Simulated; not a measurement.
# Cl2F2Ti: molecular dynamics, part 2 of 2

The plan is to follow the molecule's vibrations and see whether its bonds hold. The start is relaxed first. Runs: 250 steps of 1 fs at constant energy, with velocities drawn for 2000 K; 250 steps of 2 fs at constant energy, with velocities drawn for 300 K.

RKS LDA/def2-SVP.

**7. Snapshots as a file**

Extended XYZ, with forces in eV/Å:

```xyz
5
time_fs=31.0 T=682 dE=0.5126
Ti    0.043    0.048    0.003    2.728    3.110    0.468
Cl   -0.160   -0.113    2.137    0.507    0.549    0.505
F     1.604    0.123   -0.808   -0.796   -0.357    0.722
Cl   -0.969    1.782   -0.720   -0.406    0.196   -0.102
F    -0.769   -1.338   -0.193   -2.032   -3.497   -1.593
5
time_fs=62.0 T=896 dE=0.4288
Ti    0.076    0.046    0.009   -0.073    0.014    0.050
Cl   -0.181   -0.109    2.225    0.622    0.491   -0.999
F     1.605    0.122   -0.889   -1.263   -0.312    1.179
Cl   -0.984    1.830   -0.743    0.301   -0.880    0.390
F    -0.786   -1.430   -0.245    0.413    0.688   -0.620
5
time_fs=94.0 T=1205 dE=0.3094
Ti   -0.016    0.068    0.083   -1.001   -3.357   -1.784
Cl   -0.047    0.016    2.178    0.093    0.000    1.217
F     1.493   -0.002   -0.662    1.202    0.194   -0.055
Cl   -0.965    1.731   -0.699   -0.839    1.396   -0.497
F    -0.728   -1.411   -0.656    0.545    1.766    1.119
5
time_fs=125.0 T=842 dE=0.4502
Ti   -0.053   -0.057    0.019   -2.806    0.179    0.284
Cl    0.098    0.128    2.269   -0.400   -0.398   -1.362
F     1.557   -0.072   -0.355    1.797    0.105   -0.711
Cl   -1.064    1.798   -0.706    0.712   -1.012    0.402
F    -0.783   -1.359   -0.957    0.697    1.126    1.387
5
time_fs=156.0 T=635 dE=0.5304
Ti   -0.105   -0.052    0.008    2.728    2.032    1.196
Cl    0.130    0.144    2.114   -0.743   -0.333    1.054
F     1.621   -0.084   -0.178   -0.602    0.063   -0.862
Cl   -1.056    1.718   -0.655   -0.154    0.670   -0.270
F    -0.790   -1.241   -0.912   -1.229   -2.432   -1.117
5
time_fs=188.0 T=1449 dE=0.2145
Ti   -0.025   -0.022   -0.021    2.632    1.230    0.670
Cl   -0.011    0.080    2.166   -0.211   -0.253   -0.659
F     1.737   -0.052   -0.401   -2.357    0.064    0.190
Cl   -1.061    1.774   -0.655    0.285   -0.286   -0.021
F    -0.838   -1.331   -0.711   -0.349   -0.755   -0.180
5
time_fs=219.0 T=1474 dE=0.2047
Ti    0.082    0.038    0.013   -0.725   -0.600   -0.621
Cl   -0.184   -0.031    2.170    0.459    0.177   -0.356
F     1.661    0.003   -0.750   -0.946    0.002    0.767
Cl   -1.010    1.820   -0.682    0.464   -0.769    0.224
F    -0.803   -1.416   -0.406    0.747    1.190   -0.013
5
time_fs=250.0 T=339 dE=0.6455
Ti    0.099    0.111    0.043   -3.419   -2.482    1.585
Cl   -0.256   -0.103    2.142    0.585    0.476    0.923
F     1.451    0.048   -0.878    3.417   -0.173   -1.445
Cl   -0.907    1.771   -0.702   -0.919    1.160   -0.482
F    -0.693   -1.420   -0.264    0.335    1.020   -0.581
```

On run 1: The temperature starts at 2000 K and averages 931 K in the second half, where it ranges from 285 to 1521 K. About half is expected from a start at a minimum: kinetic energy passes into potential energy until both shares match. The total energy strays from its start by at most 0.32 meV/atom, 0.4 % of the mean kinetic energy, so a step of 1 fs is short enough over this time. The bonds all hold.

**8. Run 2**

250 steps of 2 fs at constant energy, with velocities drawn for 300 K, from the relaxed start.

input.yaml

```yaml
crystal:
  periodic: [false, false, false]
  atoms:
    - { symbol: Ti, position_ang: [-0.012249, 0.021888, 0.01826] }
    - { symbol: Cl, position_ang: [-0.006196, 0.010954, 2.168601] }
    - { symbol: F, position_ang: [1.601711, 0.013662, -0.557098] }
    - { symbol: Cl, position_ang: [-1.023793, 1.774011, -0.710386] }
    - { symbol: F, position_ang: [-0.811972, -1.379916, -0.557376] }
basis:
  gaussian: { orbitals: def2-SVP }
hamiltonian:
  xc: lda
md:
  timestep: 2.0
  n_steps: 250
  ensemble: nve
  temperature: 300.0
  initial_velocities: maxwell_boltzmann
  seed: 644120
```

The run is started by

```
> dft run input.yaml --threads 2 --pin off --max-ram 3072MiB --backend cpu --events-out ev --progress --plain --runs-dir out
```

Standard output, cut to the lines that bear on the results:

```text
Warning: RAYON_NUM_THREADS=2 ignored (pool sized by the plan → 2); use --threads N
[...]
Functional definition: SPW92
[...]
1066 factors; their error is unknown
[...]
mean field -53416.89602571 eV, -1963.0347216723 hartree, gradient 4.5e-5 eV, S^2 0.000000; 0 other end points of the search recorded, 0 dependent functions left out
[...]
reference -53416.89612252 eV, -1963.0347252298 hartree; 37, 37 occupied and 58, 58 virtual orbitals, 1066 factors
md step     0: t =     0.00 fs  T =   300.0 K  F+E_penalty+E_count = -53416.89602571 eV  E_kin = 0.116334 eV  conserved = -53416.77969171 eV  (28 SCF iters)
[...]
md step    19: t =    38.00 fs  T =   156.1 K  F+E_penalty+E_count = -53416.83999989 eV  E_kin = 0.060521 eV  conserved = -53416.77947919 eV  (30 SCF iters)
[...]
md step    38: t =    76.00 fs  T =   157.3 K  F+E_penalty+E_count = -53416.84044121 eV  E_kin = 0.060997 eV  conserved = -53416.77944393 eV  (28 SCF iters)
[...]
md step    57: t =   114.00 fs  T =   184.9 K  F+E_penalty+E_count = -53416.85114367 eV  E_kin = 0.071714 eV  conserved = -53416.77942977 eV  (28 SCF iters)
[...]
md step    74: t =   148.00 fs  T =   200.7 K  F+E_penalty+E_count = -53416.85734534 eV  E_kin = 0.077833 eV  conserved = -53416.77951219 eV  (27 SCF iters)
md step    75: t =   150.00 fs  T =   203.7 K  F+E_penalty+E_count = -53416.85853579 eV  E_kin = 0.079000 eV  conserved = -53416.77953595 eV  (27 SCF iters)
```

**9. The output, continued: dynamics from the start**

The log, continued, cut to the lines that bear on the results:

```text
md step    76: t =   152.00 fs  T =   201.2 K  F+E_penalty+E_count = -53416.85758591 eV  E_kin = 0.078040 eV  conserved = -53416.77954600 eV  (28 SCF iters)
[...]
md step   100: t =   200.00 fs  T =    54.0 K  F+E_penalty+E_count = -53416.80012220 eV  E_kin = 0.020925 eV  conserved = -53416.77919710 eV  (29 SCF iters)
[...]
md step   124: t =   248.00 fs  T =   164.0 K  F+E_penalty+E_count = -53416.84305976 eV  E_kin = 0.063604 eV  conserved = -53416.77945526 eV  (27 SCF iters)
[...]
md step   148: t =   296.00 fs  T =   198.2 K  F+E_penalty+E_count = -53416.85638992 eV  E_kin = 0.076869 eV  conserved = -53416.77952116 eV  (29 SCF iters)
[...]
md step   170: t =   340.00 fs  T =   151.6 K  F+E_penalty+E_count = -53416.83824352 eV  E_kin = 0.058772 eV  conserved = -53416.77947139 eV  (30 SCF iters)
md step   171: t =   342.00 fs  T =   144.7 K  F+E_penalty+E_count = -53416.83557355 eV  E_kin = 0.056121 eV  conserved = -53416.77945239 eV  (29 SCF iters)
```

**10. The output, continued: dynamics from the start**

Output, continued, cut to the lines that bear on the results:

```text
md step   172: t =   344.00 fs  T =   135.7 K  F+E_penalty+E_count = -53416.83203580 eV  E_kin = 0.052606 eV  conserved = -53416.77942971 eV  (30 SCF iters)
[...]
md step   191: t =   382.00 fs  T =   185.5 K  F+E_penalty+E_count = -53416.85145073 eV  E_kin = 0.071942 eV  conserved = -53416.77950895 eV  (29 SCF iters)
[...]
md step   210: t =   420.00 fs  T =   135.7 K  F+E_penalty+E_count = -53416.83189335 eV  E_kin = 0.052614 eV  conserved = -53416.77927973 eV  (30 SCF iters)
[...]
md step   229: t =   458.00 fs  T =    82.3 K  F+E_penalty+E_count = -53416.81118501 eV  E_kin = 0.031922 eV  conserved = -53416.77926289 eV  (29 SCF iters)
[...]
md step   248: t =   496.00 fs  T =   100.0 K  F+E_penalty+E_count = -53416.81812165 eV  E_kin = 0.038770 eV  conserved = -53416.77935188 eV  (27 SCF iters)
md step   249: t =   498.00 fs  T =    95.2 K  F+E_penalty+E_count = -53416.81626747 eV  E_kin = 0.036928 eV  conserved = -53416.77933923 eV  (27 SCF iters)
[...]
md step   250: t =   500.00 fs  T =    92.6 K  F+E_penalty+E_count = -53416.81521769 eV  E_kin = 0.035896 eV  conserved = -53416.77932215 eV  (30 SCF iters)
Total energy: -53416.81531441 eV, -1963.0317555869 hartree
Atom 0 at    -0.007253     0.043757     0.020095 Å, force    -0.473453     0.668370     0.130300 eV/Å
Atom 1 at     0.032637    -0.077035     2.190722 Å, force    -0.079432     0.163800    -0.445338 eV/Å
Atom 2 at     1.631684     0.016571    -0.482912 Å, force    -0.181605    -0.004734    -0.099413 eV/Å
Atom 3 at    -1.079283     1.823612    -0.802241 Å, force     0.604299    -0.908378     0.498521 eV/Å
Atom 4 at    -0.823454    -1.366294    -0.506065 Å, force     0.130192     0.080942    -0.084070 eV/Å
Dipole moment:     0.021874    -0.014475     0.012146 e Å
```

It took 4.7 min on 2 threads of Arm Neoverse V1, shared host; peak memory 0.14 GiB.

**11. The trajectory**

One step in 18; energies are changes from step 0:

```tsv
time (fs)	T (K)	potential energy change (meV/atom)	total energy change (meV/atom)
0.0	300	0.0	0.00
36.0	180	9.4	0.03
72.0	180	9.3	0.02
108.0	208	7.2	0.04
144.0	182	9.2	0.05
180.0	200	7.8	0.03
216.0	144	12.2	0.05
252.0	217	6.4	0.02
288.0	175	9.7	0.05
324.0	112	14.7	0.07
360.0	100	15.6	0.08
396.0	135	12.9	0.09
432.0	107	15.0	0.09
468.0	67	18.1	0.08
500.0	93	16.2	0.07
```

time (fs), T (K) and a bar:
```
      0.0        300 ##############################
     22.0        136 ########
     44.0         75 
     66.0        165 ############
     86.0        124 #######
    108.0        208 ##################
    130.0        121 ######
    152.0        201 #################
    174.0        134 ########
    196.0         98 ###
    218.0        165 ############
    240.0         73 
    260.0        241 ######################
    282.0        137 #########
    304.0        156 ###########
    326.0        120 ######
    348.0        114 #####
    370.0        185 ###############
    392.0        114 #####
    414.0        220 ###################
    434.0        126 #######
    456.0        111 #####
    478.0        154 ###########
    500.0         93 ###
```

Maxima of the velocity power spectrum (cm⁻¹, relative height; resolution about 130 cm⁻¹): 150 (83), 450 (100).

**12. Positions and forces**

Positions (Å) and forces (eV/Å):

```xyz
5
time_fs=62.0 T=122 dE=0.0693
Ti    0.042   -0.027   -0.006   -0.539    0.718    0.384
Cl   -0.061    0.097    2.177    0.168   -0.245   -0.600
F     1.656   -0.013   -0.607   -0.210   -0.040    0.104
Cl   -1.050    1.754   -0.623    0.381   -0.414   -0.008
F    -0.851   -1.356   -0.623    0.200   -0.019    0.119
5
time_fs=124.0 T=133 dE=0.0652
Ti   -0.025    0.010   -0.006   -0.148    0.394    0.358
Cl   -0.002    0.010    2.182   -0.023   -0.003   -0.695
F     1.606   -0.017   -0.544   -0.311    0.067    0.051
Cl   -1.044    1.849   -0.708    0.423   -0.887    0.234
F    -0.756   -1.457   -0.539    0.059    0.429    0.052
5
time_fs=188.0 T=202 dE=0.0380
Ti   -0.033    0.036    0.039   -0.104    0.252    0.224
Cl    0.040   -0.073    2.214   -0.085    0.139   -0.440
F     1.575    0.108   -0.538    0.026   -0.180   -0.022
Cl   -1.008    1.778   -0.809    0.046   -0.220    0.278
F    -0.848   -1.360   -0.531    0.117    0.009   -0.040
5
time_fs=250.0 T=193 dE=0.0416
Ti   -0.003    0.056    0.055    0.128   -0.379   -0.605
Cl    0.007   -0.029    2.174   -0.019    0.031    0.639
F     1.593    0.009   -0.562    0.175    0.052    0.007
Cl   -1.037    1.725   -0.745   -0.219    0.591   -0.083
F    -0.827   -1.293   -0.589   -0.065   -0.296    0.042
5
time_fs=312.0 T=113 dE=0.0729
Ti   -0.013    0.023    0.001    0.194   -0.399   -0.864
Cl   -0.038    0.054    2.085    0.032   -0.063    1.310
F     1.608   -0.049   -0.540    0.191    0.177   -0.075
Cl   -1.036    1.790   -0.617   -0.187    0.304   -0.307
F    -0.734   -1.431   -0.549   -0.231   -0.020   -0.064
5
time_fs=376.0 T=213 dE=0.0338
Ti   -0.010   -0.020    0.019   -0.142    0.466   -0.495
Cl   -0.035    0.051    2.135    0.059   -0.114    0.646
F     1.583    0.087   -0.586    0.288   -0.155   -0.016
Cl   -0.992    1.768   -0.649   -0.129    0.001   -0.082
F    -0.804   -1.412   -0.582   -0.076   -0.198   -0.053
5
time_fs=438.0 T=171 dE=0.0502
Ti   -0.002    0.045    0.053   -0.286    0.412   -0.429
Cl    0.019   -0.058    2.223   -0.030    0.080   -0.367
F     1.604    0.010   -0.559   -0.258    0.037    0.165
Cl   -1.064    1.782   -0.797    0.456   -0.590    0.466
F    -0.813   -1.323   -0.585    0.120    0.059    0.165
5
time_fs=500.0 T=93 dE=0.0808
Ti   -0.007    0.044    0.020   -0.473    0.668    0.130
Cl    0.033   -0.077    2.191   -0.079    0.164   -0.445
F     1.632    0.017   -0.483   -0.182   -0.005   -0.099
Cl   -1.079    1.824   -0.802    0.604   -0.908    0.498
F    -0.824   -1.366   -0.506    0.130    0.081   -0.084
```

On run 2: The temperature starts at 300 K and averages 151 K in the second half, where it ranges from 44 to 260 K. About half is expected from a start at a minimum: kinetic energy passes into potential energy until both shares match. The total energy strays from its start by at most 0.12 meV/atom, 1.0 % of the mean kinetic energy, so a step of 2 fs is short enough over this time. The bonds all hold.

**13. Outcome**

The summary covers parts 1 to 2.

| quantity | value |
| --- | --- |
| relaxation of the start | 4 moves, 1.105 eV lower |
| run 1: length | 250 steps of 1 fs |
| run 1: temperature, first and last step | 2000 and 339 K |
| run 1: temperature, second half | mean 931 K, from 285 to 1521 K |
| run 1: potential energy, second half | +83 meV/atom from this run's first step |
| run 1: largest change of the total energy | 0.32 meV/atom |
| run 1: bonds formed or broken | 0 |
| run 2: length | 250 steps of 2 fs |
| run 2: temperature, first and last step | 300 and 93 K |
| run 2: temperature, second half | mean 151 K, from 44 to 260 K |
| run 2: potential energy, second half | +12 meV/atom from this run's first step |
| run 2: largest change of the total energy | 0.12 meV/atom |
| run 2: bonds formed or broken | 0 |

Mean temperatures of the second halves: 931 K, 151 K. No bond formed or broke in any run. 500 fs on 5 atoms is far too short and small for converged averages.
